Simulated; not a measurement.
# BaTa2: a trial structure relaxed, part 2 of 2

Where does this trial cell of BaTa2 go when cell and atoms are let free?

DFT PBE, scalar-relativistic, plane waves, PAW.

**4. Full relaxation**

The end of the coarse run is made exact in the group found at a tolerance of 0.06 Å and reduced to its primitive cell.

Contents of input.yaml:

```yaml
crystal:
  lattice:
    - [5.7539900937, 0.0, 0.0]
    - [0.0, 5.7539900937, 0.0]
    - [0.0, 0.0, 2.7657424524]
  atoms:
    - { symbol: Ba, position: [0.0, 0.0, 0.5] }
    - { symbol: Ta, position: [0.5, 0.0, 0.5] }
    - { symbol: Ta, position: [0.0, 0.5, 0.5] }
basis:
  ecutwfc: 420
kpoints:
  mp_grid: { grid: [8, 8, 16] }
hamiltonian:
  xc: pbe
scf:
  occupations: { method: gaussian, width: 0.1 }
output:
  forces: true
  stress: true
  eigenvalues: true
relax:
  adjacent_minimum: "off"
  f_tol: 0.01
  max_steps: 80
  cell: { stress_tol: 0.05 }
```

On the command line:

```bash
$ dft run input.yaml --threads 1 --pin off --max-ram 2560MiB --backend cpu --events-out ev --progress --plain --runs-dir out
```

Output:

```text
Warning: RAYON_NUM_THREADS=1 ignored (pool sized by the plan → 1); use --threads N
Engine: dft, aarch64-unknown-linux-gnu
Pseudopotentials: kind: paw
Pseudopotential: Ba, paw, valence charge 10, recommended cutoff 420 eV (normal), Ba.paw
Pseudopotential: Ta, paw, valence charge 13, recommended cutoff 420 eV (normal), Ta.paw
Functional definition: PBE
  parameter kappa = 0.804
  parameter beta = 0.06672455060314922
  exchange = pbe_x(kappa = kappa, mu = beta*pi^2/3)
  correlation = pbe_c(beta = beta)
Crystal: 3 atoms, lattice volume = 91.569 Å³
Basis set: ecut = 420 eV, 1821 PW (Γ), exchange–correlation on 80×80×40 points (8 copies of the dense FFT grid, shifted against one another)
Bands: 22, of which v1, the nominal top of the filled ones, is band 18 counted from 1 (17 counted from 0)
Symmetry: 16 space group operations
Space group: P4/mmm (ITA 123), of the structure as read, at distance tolerance 4.5e-5 Å
k-points: 135 of 1024
Non-local potential: Ba, projectors of the file, l = 0: 3, l = 1: 2, l = 2: 2, l = 3: 2
Non-local potential: Ta, projectors of the file, l = 0: 3, l = 1: 2, l = 2: 2, l = 3: 1
PAW form: soft (Blöchl's): semilocal exchange-correlation on the pseudo side does not see the compensation charge
PAW one-centre angular grid: Ba, 194 points (default); XC on 64 Gauss nodes
PAW one-centre angular grid: Ta, 590 points (default); XC on 64 Gauss nodes
Initial density: superposition of atomic densities (neutral atoms: chi_scale 0, normalization atom), corrected by the library's trained network
Initial wavefunctions: pseudopotential atomic-orbital guess
Functional: x = pbe(κ = 0.804, μ = 0.2195149727645171), c = pbe(β = 0.06672455060314922)
SCF iter   1: F=—  HF=-25805.762681 eV  |F-HF|=—  |Δ(HF+E_count)|=         —  Δρ=8.89e-3  dr2=1.34e-1  ethr=1.77e-3  ⟨swp⟩=6.5  Hψ=16162  notcnv=0
preconditioner: auto → LDOS  [metal: Δε(μ)=0.007 eV  Ē_g=6.365 eV  σ=0.100 eV  W_gap=0.04  n_scr=14 (ndim 8)  ℏωp=16.5 eV  f_vac=0.028  D(μ)=5.74/eV (n_scr^D=70)  β→1.0]
SCF iter   2: F=—  HF=-25805.735125 eV  |F-HF|=—  |Δ(HF+E_count)|=   2.76e-2  Δρ=3.35e-3  dr2=1.88e-2  ethr=3.73e-4  ⟨swp⟩=2.2  Hψ=5295  notcnv=0
SCF iter   3: F=—  HF=-25805.734486 eV  |F-HF|=—  |Δ(HF+E_count)|=   6.39e-4  Δρ=1.50e-3  dr2=1.99e-3  ethr=5.22e-5  ⟨swp⟩=2.0  Hψ=4660  notcnv=0
SCF iter   4: F=—  HF=-25805.734016 eV  |F-HF|=—  |Δ(HF+E_count)|=   4.70e-4  Δρ=2.76e-4  dr2=5.66e-5  ethr=5.52e-6  ⟨swp⟩=2.4  Hψ=5448  notcnv=0
SCF iter   5: F=—  HF=-25805.734068 eV  |F-HF|=—  |Δ(HF+E_count)|=   5.28e-5  Δρ=6.12e-5  dr2=3.14e-6  ethr=1.57e-7  ⟨swp⟩=2.0  Hψ=5100  notcnv=0
SCF iter   6: F=—  HF=-25805.734070 eV  |F-HF|=—  |Δ(HF+E_count)|=   1.09e-6  Δρ=1.89e-5  dr2=2.63e-7  ethr=8.72e-9  ⟨swp⟩=2.2  Hψ=5486  notcnv=0
SCF iter   7: F=-25805.734070 eV  HF=-25805.734070 eV  |F-HF|=5.77e-9  |Δ(HF+E_count)|=   1.28e-7  Δρ=4.55e-6  dr2=1.95e-8  ethr=2.78e-10  ⟨swp⟩=7.0  Hψ=16287  notcnv=0
SCF 1 converged in 7 iterations: F = -25805.734070 eV  dr2 = 1.95e-8
relax step   1: F+E_penalty+E_count = -25805.73406967 eV  Δ(F+E_penalty+E_count) = +0.000e0 eV  max|allowed force component| = 1.136e-28 eV/Å  Δτ_max = 0.0000 Å  P = +0.822 GPa  Ω = 91.569 Å³  (7 SCF iters, dr2 threshold 1.00e-7 eV, accepted)
Crystal: 3 atoms, lattice volume = 93.518 Å³
Basis set: ecut = 420 eV, 1845 PW (Γ), exchange–correlation on 80×80×40 points (8 copies of the dense FFT grid, shifted against one another)
Initial density: handed on by an earlier stage of this run
Initial wavefunctions: those handed on with the density
iter 1 solved again at ethr=7.85e-5 eV; its pass at ethr=3.10e-3 eV (dr2=2.83e-2 eV) is discarded
SCF iter   1: F=—  HF=-25805.741451 eV  |F-HF|=—  |Δ(HF+E_count)|=         —  Δρ=3.43e-3  dr2=2.75e-2  ethr=7.85e-5  ⟨swp⟩=1.7  Hψ=18144  notcnv=0
preconditioner: auto → LDOS  [metal: Δε(μ)=0.004 eV  Ē_g=6.193 eV  σ=0.100 eV  W_gap=0.02  n_scr=14 (ndim 8)  ℏωp=16.3 eV  f_vac=0.022  D(μ)=6.25/eV (n_scr^D=78)  β→1.0]
SCF iter   2: F=—  HF=-25805.733831 eV  |F-HF|=—  |Δ(HF+E_count)|=   7.62e-3  Δρ=1.87e-3  dr2=2.17e-3  ethr=7.64e-5  ⟨swp⟩=2.0  Hψ=4431  notcnv=0
SCF iter   3: F=—  HF=-25805.734092 eV  |F-HF|=—  |Δ(HF+E_count)|=   2.61e-4  Δρ=5.33e-4  dr2=4.16e-4  ethr=6.03e-6  ⟨swp⟩=2.1  Hψ=5200  notcnv=0
SCF iter   4: F=—  HF=-25805.734039 eV  |F-HF|=—  |Δ(HF+E_count)|=   5.32e-5  Δρ=2.13e-4  dr2=9.70e-5  ethr=1.15e-6  ⟨swp⟩=1.9  Hψ=4053  notcnv=0
SCF iter   5: F=—  HF=-25805.734049 eV  |F-HF|=—  |Δ(HF+E_count)|=   9.84e-6  Δρ=5.96e-5  dr2=3.94e-6  ethr=2.70e-7  ⟨swp⟩=2.3  Hψ=4519  notcnv=0
SCF iter   6: F=-25805.734049 eV  HF=-25805.734048 eV  |F-HF|=4.55e-8  |Δ(HF+E_count)|=   1.34e-7  Δρ=1.61e-5  dr2=1.48e-7  ethr=8.33e-10  ⟨swp⟩=5.8  Hψ=16902  notcnv=0
the search or the solves at the SCF's close seem to have found levels that the self-consistency loop had missed (the run counts 1). By its estimate they hold under 1e-12 electrons; where the run keeps them, the occupations were computed again with them
SCF 2 converged in 6 iterations: F = -25805.734049 eV  dr2 = 1.48e-7
relax step   2: F+E_penalty+E_count = -25805.73404852 eV  Δ(F+E_penalty+E_count) = +2.115e-5 eV  max|allowed force component| = 1.039e-29 eV/Å  Δτ_max = 0.0000 Å  P = -1.036 GPa  Ω = 93.518 Å³  energy of the carried Pulay correction = -2.359e-4 eV  (6 SCF iters, dr2 threshold 3.00e-7 eV, accepted)
Crystal: 3 atoms, lattice volume = 92.216 Å³
iter 1 solved again at ethr=1.81e-5 eV; its pass at ethr=3.10e-3 eV (dr2=6.51e-3 eV) is discarded
SCF iter   1: F=—  HF=-25805.742699 eV  |F-HF|=—  |Δ(HF+E_count)|=         —  Δρ=1.53e-3  dr2=6.87e-3  ethr=1.81e-5  ⟨swp⟩=1.7  Hψ=17879  notcnv=0
preconditioner: auto → LDOS  [metal: Δε(μ)=0.003 eV  Ē_g=6.282 eV  σ=0.100 eV  W_gap=0.02  n_scr=14 (ndim 8)  ℏωp=16.4 eV  f_vac=0.019  D(μ)=6.11/eV (n_scr^D=78)  β→1.0]
SCF iter   2: F=—  HF=-25805.740976 eV  |F-HF|=—  |Δ(HF+E_count)|=   1.72e-3  Δρ=7.75e-4  dr2=4.33e-4  ethr=1.81e-5  ⟨swp⟩=2.0  Hψ=4414  notcnv=0
SCF iter   3: F=—  HF=-25805.741021 eV  |F-HF|=—  |Δ(HF+E_count)|=   4.49e-5  Δρ=2.54e-4  dr2=1.04e-4  ethr=1.20e-6  ⟨swp⟩=2.0  Hψ=5131  notcnv=0
SCF iter   4: F=—  HF=-25805.741020 eV  |F-HF|=—  |Δ(HF+E_count)|=   8.14e-7  Δρ=6.49e-5  dr2=2.53e-6  ethr=2.90e-7  ⟨swp⟩=2.5  Hψ=5009  notcnv=0
SCF iter   5: F=-25805.741022 eV  HF=-25805.741022 eV  |F-HF|=3.12e-8  |Δ(HF+E_count)|=   1.35e-6  Δρ=1.71e-5  dr2=2.52e-7  ethr=8.33e-10  ⟨swp⟩=8.2  Hψ=16866  notcnv=0
SCF 3 converged in 5 iterations: F = -25805.741022 eV  dr2 = 2.52e-7
relax step   3: F+E_penalty+E_count = -25805.74102166 eV  Δ(F+E_penalty+E_count) = -6.973e-3 eV  max|allowed force component| = 1.525e-29 eV/Å  Δτ_max = 0.0000 Å  P = -0.097 GPa  Ω = 92.216 Å³  energy of the carried Pulay correction = -7.592e-5 eV  (5 SCF iters, dr2 threshold 3.00e-7 eV, accepted)
Crystal: 3 atoms, lattice volume = 92.048 Å³
iter 1 solved again at ethr=1.71e-7 eV; its pass at ethr=3.10e-3 eV (dr2=6.15e-5 eV) is discarded
SCF iter   1: F=—  HF=-25805.741090 eV  |F-HF|=—  |Δ(HF+E_count)|=         —  Δρ=1.30e-4  dr2=6.26e-5  ethr=1.71e-7  ⟨swp⟩=2.0  Hψ=17287  notcnv=0
preconditioner: auto → LDOS  [metal: Δε(μ)=0.007 eV  Ē_g=6.274 eV  σ=0.100 eV  W_gap=0.04  n_scr=14 (ndim 8)  ℏωp=16.4 eV  f_vac=0.019  D(μ)=6.10/eV (n_scr^D=70)  β→1.0]
SCF iter   2: F=—  HF=-25805.741099 eV  |F-HF|=—  |Δ(HF+E_count)|=   8.27e-6  Δρ=6.68e-5  dr2=3.43e-6  ethr=1.71e-7  ⟨swp⟩=2.0  Hψ=3625  notcnv=0
SCF iter   3: F=—  HF=-25805.741099 eV  |F-HF|=—  |Δ(HF+E_count)|=   9.48e-7  Δρ=2.27e-5  dr2=1.07e-6  ethr=9.53e-9  ⟨swp⟩=2.1  Hψ=5349  notcnv=0
SCF iter   4: F=-25805.741099 eV  HF=-25805.741099 eV  |F-HF|=8.37e-11  |Δ(HF+E_count)|=   1.76e-7  Δρ=4.94e-6  dr2=1.56e-8  ethr=9.98e-11  ⟨swp⟩=5.3  Hψ=14502  notcnv=0
SCF 4 converged in 4 iterations: F = -25805.741099 eV  dr2 = 1.56e-8
relax step   4: F+E_penalty+E_count = -25805.74109929 eV  Δ(F+E_penalty+E_count) = -7.763e-5 eV  max|allowed force component| = 2.498e-30 eV/Å  Δτ_max = 0.0000 Å  P = -0.009 GPa  Ω = 92.048 Å³  energy of the carried Pulay correction = -5.461e-5 eV  (4 SCF iters, dr2 threshold 3.59e-8 eV, accepted)
Initial wavefunctions: pseudopotential atomic-orbital guess (no wavefunctions were taken with the density)
iter 1 solved again at ethr=1.91e-7 eV; its pass at ethr=3.10e-3 eV (dr2=6.88e-5 eV) is discarded
SCF iter   1: F=—  HF=-25805.741053 eV  |F-HF|=—  |Δ(HF+E_count)|=         —  Δρ=9.63e-5  dr2=2.13e-7  ethr=1.91e-7  ⟨swp⟩=3.6  Hψ=25725  notcnv=0
preconditioner: auto → LDOS  [metal: Δε(μ)=0.005 eV  Ē_g=6.272 eV  σ=0.100 eV  W_gap=0.03  n_scr=14 (ndim 8)  ℏωp=16.4 eV  f_vac=0.020  D(μ)=6.10/eV (n_scr^D=70)  β→1.0]
SCF iter   2: F=—  HF=-25805.741162 eV  |F-HF|=—  |Δ(HF+E_count)|=   1.09e-4  Δρ=3.82e-6  dr2=1.10e-8  ethr=5.91e-10  ⟨swp⟩=2.6  Hψ=5721  notcnv=0
SCF iter   3: F=—  HF=-25805.741162 eV  |F-HF|=—  |Δ(HF+E_count)|=  2.44e-10  Δρ=1.60e-6  dr2=1.87e-9  ethr=3.07e-11  ⟨swp⟩=2.0  Hψ=5425  notcnv=0
SCF iter   4: F=—  HF=-25805.741162 eV  |F-HF|=—  |Δ(HF+E_count)|=  2.26e-10  Δρ=4.44e-7  dr2=1.21e-10  ethr=5.20e-12  ⟨swp⟩=2.5  Hψ=5155  notcnv=0
SCF iter   5: F=-25805.741162 eV  HF=-25805.741162 eV  |F-HF|=2.18e-11  |Δ(HF+E_count)|=  3.64e-11  Δρ=1.32e-7  dr2=1.10e-11  ethr=1.00e-12  ⟨swp⟩=7.5  Hψ=17211  notcnv=0
SCF 5 converged in 5 iterations: F = -25805.741162 eV  dr2 = 1.10e-11
relax step   5: F+E_penalty+E_count = -25805.74116186 eV  Δ(F+E_penalty+E_count) = -6.257e-5 eV  max|allowed force component| = 2.235e-30 eV/Å  Δτ_max = 0.0000 Å  P = -0.008 GPa  Ω = 92.048 Å³  stress off target by 2.45e-2 GPa  SCF on the basis re-selected at this cell (its energy is not comparable with the rows above)  (5 SCF iters)
basis re-selected at this cell: Δ(F+E_penalty+E_count) = -6.257e-5 eV, ΔP = +0.001 GPa vs the last step (what re-selecting the basis moved, of the pressure what is left beyond the Pulay correction that the steps carried, after the strain that the cell walked since its last selection, with what the two solves' SCF thresholds leave and, on support functions, any second-order correction that the steps lacked; it is no measure of the basis error at this ecutwfc). This SCF's stress stands 2.45e-2 GPa from its target on what of the cell is left free (relax.cell.stress_tol is 5.00e-2 GPa) and its largest allowed force component is 2.24e-30 eV/Å (relax.f_tol is 1.00e-2 eV/Å): within both
SCF converged after 5 iterations
Free energy (F): -25805.741162 eV
Harris-Foulkes:  -25805.741162 eV  (|F-HF|=2.18e-11)
Internal energy: -25805.710676 eV  (E = F + TS)
E sigma→0 (E₀):  -25805.725919 eV
Entropy (-TS):   -0.030486 eV (-10.162 meV/atom)
Fermi energy:    10.621607 eV
--- Per-component energies (eV) ---
  E_band       = -458.562903
  E_kinetic    = 899.601841
  E_local      = -2392.454065  (includes V_loc(G=0)·N_el)
  E_nonlocal   = 89.570390
  E_hartree    = 872.107598
  E_xc         = -601.242060
  E_vxc        = -539.372812  (∫ρ·V_xc dr)
  E_paw        = -22018.910513  (= ΣΔE_a)
  E_vpaw       = -260.123756  (= ΣTr[D̂ρ^β])
  E_aug_tail   = 0.000294  (compensation charges beyond the density's cutoff)
  E_ewald      = -2654.384160
  E_smearing   = -0.030486  (= −TS)
  E_closure    = 0.000000  (closes the sum)
  Σ components = -25805.741162   (vs F -25805.741162, Δ=0.00e0)
--- Forces (eV/Å), atoms counted from 1 ---
  atom   1  Ba     0.00000000     0.00000000     0.00000000
  atom   2  Ta     0.00000000     0.00000000     0.00000000
  atom   3  Ta     0.00000000    -0.00000000     0.00000000
  max |Σ_I F_I| component: 6.31e-30 eV/Å
--- Stress (GPa, compression-positive) ---
       -0.024514       0.000000       0.000000
        0.000000      -0.024514       0.000000
        0.000000       0.000000       0.024026
  P = ⅓ Tr σ = -0.0083 GPa (-0.083 kbar)
--- Band table (eV; the first three rows and the last of 135) ---
  k-point 0: bands = ["-57.6654", "-57.6648", "-24.3008", "-24.3008", "-24.2765", "-24.2765", "-23.4495", "-23.4477", "-17.5690", "-2.8032", "-2.8032", "1.3555", "5.7652", "6.8916", "8.1267", "8.7128", "8.9078", "9.8382", "12.0224", "12.1226", "12.5145", "12.5145"]
  k-point 1: bands = ["-57.6630", "-57.6624", "-24.2969", "-24.2969", "-24.2725", "-24.2725", "-23.4874", "-23.4855", "-17.5226", "-2.7631", "-2.7631", "0.9613", "5.8999", "7.0537", "8.1760", "8.8577", "8.9832", "9.8976", "12.0471", "12.1573", "12.1765", "12.1765"]
  k-point 2: bands = ["-57.6561", "-57.6554", "-24.2858", "-24.2858", "-24.2613", "-24.2613", "-23.5942", "-23.5919", "-17.3867", "-2.6464", "-2.6464", "-0.0281", "6.2739", "7.5016", "8.3209", "9.2318", "9.2650", "10.0528", "11.4126", "11.4126", "12.1185", "12.2583"]
  k-point 134: bands = ["-57.6011", "-57.6011", "-24.3817", "-24.3817", "-24.2063", "-24.2025", "-24.1861", "-24.1576", "-15.9356", "-5.4691", "-1.9633", "-1.9633", "8.8307", "8.8369", "9.2592", "9.8574", "9.8574", "10.1113", "11.0638", "11.0638", "12.7570", "12.7570"]
--- Relaxed structure (4 steps of the walk, 4 accepted, 1 SCFs on fresh bases) ---
  F+E_penalty+E_count = -25805.74116186 eV   max|allowed force component| = 2.235e-30 eV/Å   (the final SCF, on the basis selected at the relaxed cell)
  cell:  # Å, volume = 92.0481 Å³
    - [5.738773313850075, -2.304964388798375e-34, 5.531914533116099e-34]
    - [-4.1489358998370746e-34, 5.738773313850075, 1.5366429258655831e-33]
    - [1.6249435106917617e-34, 7.386106866780735e-34, 2.794967779476051]
  atoms:
    - { symbol: Ba, position: [-1.5711419508042135e-35, -3.3558371764750095e-36, 0.49999999999999994] }
    - { symbol: Ta, position: [0.5, -3.878824788393203e-36, 0.49999999999999994] }
    - { symbol: Ta, position: [1.3379766404906894e-35, 0.5, 0.49999999999999994] }
```

Wall time 2.8 min (1 thread of Arm Neoverse N1, shared host); peak memory 0.51 GiB.

Step by step:

```
step  E - E(step 1) (eV/cell)  largest force component (eV/Å)  pressure (GPa)  volume (Å³)
   1                   0.0000                          0.0000            0.82        91.57
   2                   0.0000                          0.0000           -1.04        93.52
   3                  -0.0070                          0.0000           -0.10        92.22
   4                  -0.0070                          0.0000           -0.01        92.05
   5                  -0.0071                          0.0000           -0.01        92.05
```

Step 1 is the start. Step 5 repeats the geometry before it on a plane-wave basis chosen anew for that cell, so its energy need not be comparable with the rows above.

|  | before | after | change |
| --- | --- | --- | --- |
| a (Å) | 5.754 | 5.739 | -0.3 % |
| b (Å) | 5.754 | 5.739 | -0.3 % |
| c (Å) | 2.766 | 2.795 | +1.1 % |
| volume (Å³/atom) | 30.52 | 30.68 | +0.5 % |
| shortest distance (Å) | 2.766 | 2.795 | +1.1 % |
| space group (0.01 Å) | P4/mmm | P4/mmm | same |

Forces and stress were held to the start's 16 operations: a distortion of lower symmetry was not tested.

**5. Changing settings: ecutrho_ratio 4, hubbard.sites [{species: Ta, l: d, u_eff: 6.0}], hubbard.double_counting fll**

Contents of input.yaml:

```yaml
crystal:
  lattice:
    - [5.7387733139, 0.0, 0.0]
    - [0.0, 5.7387733139, 0.0]
    - [0.0, 0.0, 2.7949677795]
  atoms:
    - { symbol: Ba, position: [0.0, 0.0, 0.5] }
    - { symbol: Ta, position: [0.5, 0.0, 0.5] }
    - { symbol: Ta, position: [0.0, 0.5, 0.5] }
basis:
  ecutwfc: 420
  ecutrho_ratio: 4
kpoints:
  mp_grid: { grid: [8, 8, 16] }
hamiltonian:
  xc: pbe
  hubbard: { sites: [{ species: Ta, l: d, u_eff: 6.0 }], double_counting: fll }
scf:
  occupations: { method: gaussian, width: 0.1 }
output:
  forces: true
  eigenvalues: true
  stress: true
```

On the command line:

```bash
$ dft run input.yaml --threads 1 --pin off --max-ram 2560MiB --backend cpu --events-out ev --progress --plain --runs-dir out
```

Output (excerpt; [...] marks lines left out):

```text
Warning: RAYON_NUM_THREADS=1 ignored (pool sized by the plan → 1); use --threads N
Ba: projections on atomic orbitals take those of the free atom [Kr 4d10] 5s2 5p6 6s2, of charge +0.00 (hamiltonian.pseudopotentials.projection_atoms); the dataset's partial waves leave at most 9.7e-6 of an orbital's norm unspanned inside its sphere
Ta: projections on atomic orbitals take those of the free atom [Kr 4d10 4f14] 5s2 5p6 5d3 6s2, of charge +0.00 (hamiltonian.pseudopotentials.projection_atoms); the dataset's partial waves leave at most 6.0e-5 of an orbital's norm unspanned inside its sphere
[...]
Pseudopotentials: kind: paw
Pseudopotential: Ba, paw, valence charge 10, recommended cutoff 420 eV (normal), Ba.paw
Pseudopotential: Ta, paw, valence charge 13, recommended cutoff 420 eV (normal), Ta.paw
Functional definition: PBE
[...]
Crystal: 3 atoms, lattice volume = 92.048 Å³
[...]
the search or the solves at the SCF's close seem to have found levels that the self-consistency loop had missed (the run counts 1). By its estimate they hold under 1e-12 electrons; where the run keeps them, the occupations were computed again with them
[...]
SCF converged after 22 iterations
Free energy (F): -25793.506213 eV
[...]
E sigma→0 (E₀):  -25793.502153 eV
Entropy (-TS):   -0.008119 eV (-2.706 meV/atom)
Fermi energy:    11.112688 eV
[...]
--- Forces (eV/Å), atoms counted from 1 ---
  atom   1  Ba    -0.00000000    -0.00000000     0.00000000
  atom   2  Ta     0.00000000     0.00000000     0.00000000
  atom   3  Ta     0.00000000    -0.00000000     0.00000000
[...]
--- Stress (GPa, compression-positive) ---
        7.666691       0.000000       0.000000
        0.000000       7.666691       0.000000
        0.000000       0.000000      25.212668
  P = ⅓ Tr σ = 13.5153 GPa (135.153 kbar)
--- Band table (eV; the first three rows and the last of 135) ---
[... band rows left out ...]
[...]
Occupation matrices written to <dir>
```

It took 100 s on 1 thread of Arm Neoverse N1, shared host; peak memory 0.69 GiB.

```
    run     ending                                        energy change  pressure (GPa)  gap (eV)  force (eV/Å)  cycles     time
 step 4  converged                                                    0             0.0      0.00          0.00       -  2.8 min
variant  converged  +4.08 eV/atom (U changed: no physical gain or loss)            13.5      0.00          0.00      22    100 s
```

Changing the Hubbard U moves the energy by +4.08 eV/atom, and the pressure goes from 0.0 to 13.5 GPa. The U term adds an energy of its own, so the shift says nothing about which run is better.

**6. What came out**

The summary covers parts 1 to 2. Changes of volume or cell count from the first structure of part 1.

| quantity | value |
| --- | --- |
| symmetry at the end (tolerance 0.05 Å) | space group P4/mmm (No. 123) |
| conventional cell | a = 5.739 Å, b = 5.739 Å, c = 2.795 Å, α = 90.00°, β = 90.00°, γ = 90.00° |
| volume | 30.68 Å³/atom |
| energy over the elements | +2.77 eV/atom |
| gap on the mesh | none (metal) |

What this shows: The space group P4/mmm (No. 123) is kept, and the volume per atom grows by 12.4 % from the first guess. The formation energy is positive, so the separate elements lie lower. No finished test with a distortion of lower symmetry is shown, so the end may be a saddle point. Spin-orbit coupling is left out for Ta.
